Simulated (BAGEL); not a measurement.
# BH3Se (SMILES B[SeH]): PBE0/def2-TZVP (density fitting with qzvpp-jkfit)

We compute the energy of BH3Se. 

Program for the calculation: BAGEL 1.2.2.

## (1) Starting point

BH3Se has 5 atoms, charge 0, and is taken as a singlet. SMILES: `B[SeH]`. The start is not the relaxed shape. At this shape the atoms don't form one bonded unit as the SMILES string has it.

Bond lengths: B1–Se2 1.899 Å, B1–H4 1.191 Å, Se2–H5 1.470 Å. Angles: B1–Se2–H5 97.7°, Se2–B1–H4 115.7°.

## (2) A single-point energy at PBE0/def2-TZVP (density fitting with qzvpp-jkfit)

The input, input.json:

```json
{ "bagel" : [

{
  "title" : "molecule",
  "basis" : "def2-tzvp.json",
  "df_basis" : "qzvpp-jkfit",
  "angstrom" : true,
  "geometry" : [
    { "atom" : "B", "xyz" : [       0.827786,      -0.748483,      -0.022202 ] },
    { "atom" : "Se", "xyz" : [       1.977886,       0.750017,      -0.212402 ] },
    { "atom" : "H", "xyz" : [      -1.293000,      -0.499900,       0.125400 ] },
    { "atom" : "H", "xyz" : [       1.364186,      -1.811383,       0.007798 ] },
    { "atom" : "H", "xyz" : [       0.943386,       1.794317,      -0.202502 ] }
  ]
},

{
  "title" : "ks",
  "xc_func" : "pbe0"
},

{
  "title" : "print",
  "file" : "orbitals.molden",
  "orbitals" : true
}

]}
```

The basis set def2-TZVP is read from a file made from the Basis Set Exchange's data (not shown).

Started as:

```
BAGEL_NUM_THREADS=1 BAGEL input.json > input.out
```

What it wrote:

```text
* using 1 threads per process

  ===============================================================
  ===============================================================

  *** Geometry ***

  { "atom" : "B", "xyz" : [      1.564289,     -1.414428,     -0.041956 ] },
  { "atom" : "Se", "xyz" : [      3.737663,      1.417327,     -0.401382 ] },
  { "atom" : "H", "xyz" : [     -2.443416,     -0.944674,      0.236972 ] },
  { "atom" : "H", "xyz" : [      2.577938,     -3.423018,      0.014736 ] },
  { "atom" : "H", "xyz" : [      1.782741,      3.390768,     -0.382673 ] },

  Number of auxiliary basis functions:      395

  Since a DF basis is specified, we compute 2- and 3-index integrals:
    o Being stored without compression. Storage requirement is 0.030 GB

  Number of basis functions:       97
  Number of electrons      :       42

    * METHOD: MOLECULE                             0.33

  *** Kohn-Sham DFT ***

    * Removing 6474 points whose weight is below 1.00e-10
    * Grid points: 68056

  === Nuclear Repulsion ===
    76.5284584585

       - DIIS with orbital gradients will be used.

  === KS iteration (pbe0 / def2-tzvp.json) ===
      0      -2335.34219116          0.10582612           0.42
      1      -2050.85557584          0.23400858           0.41
      2      -2342.65018997          0.12097405           0.41
      3      -2417.89173150          0.11696323           0.41
      4      -2423.09512787          0.11951309           0.40
      5      -2421.12238414          0.11773401           0.40
      6      -2422.07368669          0.10586723           0.40
      7      -2425.47254781          0.08232090           0.40
      8      -2424.77917118          0.06990966           0.40
      9      -2427.33217686          0.03135979           0.40
     10      -2427.75765336          0.00627369           0.41
     11      -2427.76591998          0.00446732           0.41
     12      -2427.77326083          0.00131476           0.40
     13      -2427.77427402          0.00019834           0.40
     14      -2427.77429141          0.00004238           0.34
     15      -2427.77429220          0.00001471           0.32
     16      -2427.77429228          0.00001042           0.31
     17      -2427.77429232          0.00000218           0.37
     18      -2427.77429232          0.00000113           0.33
     19      -2427.77429232          0.00000049           0.33
     20      -2427.77429232          0.00000015           0.32
     21      -2427.77429232          0.00000003           0.32
     22      -2427.77429232          0.00000001           0.32
     23      -2427.77429232          0.00000000           0.32
    * SCF iteration converged.

    * Permanent dipole moment:
           (   -0.514140,    -0.355182,     0.063781) a.u.

    * METHOD: KS                                   9.42

    * METHOD: PRINT                                0.02

  ===============================================================
```

It took 10 s on 1 thread of Intel Xeon Platinum 8375C at 2.90GHz (Ice Lake), shared host; peak memory 0.33 GiB.

## (3) Summary of results

At PBE0/def2-TZVP (density fitting with qzvpp-jkfit):

| quantity | value |
| --- | --- |
| total energy | -2427.77429 Eh |
| dipole moment | 1.60 D |
| HOMO energy | -7.44 eV |
| LUMO energy | -1.85 eV |
| HOMO–LUMO gap | 5.59 eV |

**Reading.** One bond is far stretched, which a spin-restricted single reference describes badly; a broken-symmetry solution may lie lower.
